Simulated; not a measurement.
# ZrN: the cost of one run

Method: DFT PBE, scalar-relativistic, plane waves, PAW.

41 further runs of the same task are left out: 41 set aside as unsound or not needed. Runs told in other sessions of the task aren't counted.

### 1 The starting structure

Symmetry: P6_3/mmc, No. 194, hexagonal system. The conventional cell has a = 3.193 Å, b = 3.193 Å, c = 5.494 Å, α = 90.00°, β = 90.00°, γ = 120.00°. Around Zr (site symmetry -6m2) lie 6 N at 2.30 Å. Around N (site symmetry -3m) lie 6 Zr at 2.30 Å.

Structure file:

```cif
data_structure
_symmetry_space_group_name_H-M 'P6_3/mmc'
_symmetry_Int_Tables_number 194
_cell_length_a 3.1929
_cell_length_b 3.1929
_cell_length_c 5.4944
_cell_angle_alpha 90.000
_cell_angle_beta 90.000
_cell_angle_gamma 120.000
_cell_volume 48.51
loop_
_atom_site_label
_atom_site_type_symbol
_atom_site_symmetry_multiplicity
_atom_site_Wyckoff_symbol
_atom_site_fract_x
_atom_site_fract_y
_atom_site_fract_z
_atom_site_occupancy
Zr1 Zr 2 c 0.33333 0.66667 0.25000 1
N1 N 2 a 0.00000 0.00000 0.00000 1
```

It goes back to an entry of the Materials Project, which need not be the stable form.

It is the result of an earlier relaxation at this level (volume 12.13 Å³/atom; gap on the mesh: none (metal)).

### 2 Plan of the scan

The energy is mapped over the lattice constants a and c of the conventional cell.

The axes are (1) lattice constant a (and b): 9 values from 3.033 to 3.353 Å; (2) lattice constant c: 9 values from 4.835 to 6.154 Å.

Nothing else is relaxed (symmetry fixes all fractional coordinates). Energies count from the relaxed crystal. Points are written as (first, second).

### 3 The run at (3.033 Å, 4.835 Å)

The input, input.yaml:

```yaml
crystal:
  lattice:
    - [3.0332, 0.0, 0.0]
    - [-1.5166, 2.6268282547, 0.0]
    - [0.0, 0.0, 4.8351]
  atoms:
    - { symbol: Zr, position: [0.3333333333, 0.6666666667, 0.25] }
    - { symbol: Zr, position: [0.6666666667, 0.3333333333, 0.75] }
    - { symbol: "N", position: [0.0, 0.0, 0.0] }
    - { symbol: "N", position: [0.0, 0.0, 0.5] }
basis:
  ecutwfc: 520.0
kpoints:
  mp_grid: { grid: [15, 15, 8] }
hamiltonian:
  xc: pbe
  pseudopotentials: { kind: paw, paw: { folder: soft_1 } }
scf:
  occupations: { method: gaussian, width: 0.15 }
output:
  forces: true
  stress: true
  eigenvalues: true
```

Run with:

```bash
dft run input.yaml --threads 2 --pin off --max-ram 4096MiB --backend cpu --events-out ev --progress --plain --runs-dir out
```

Q: Estimate wall time and peak memory on 2 threads of Arm Neoverse V1, shared host.

About 3.6 s, with a peak of 0.39 GiB.
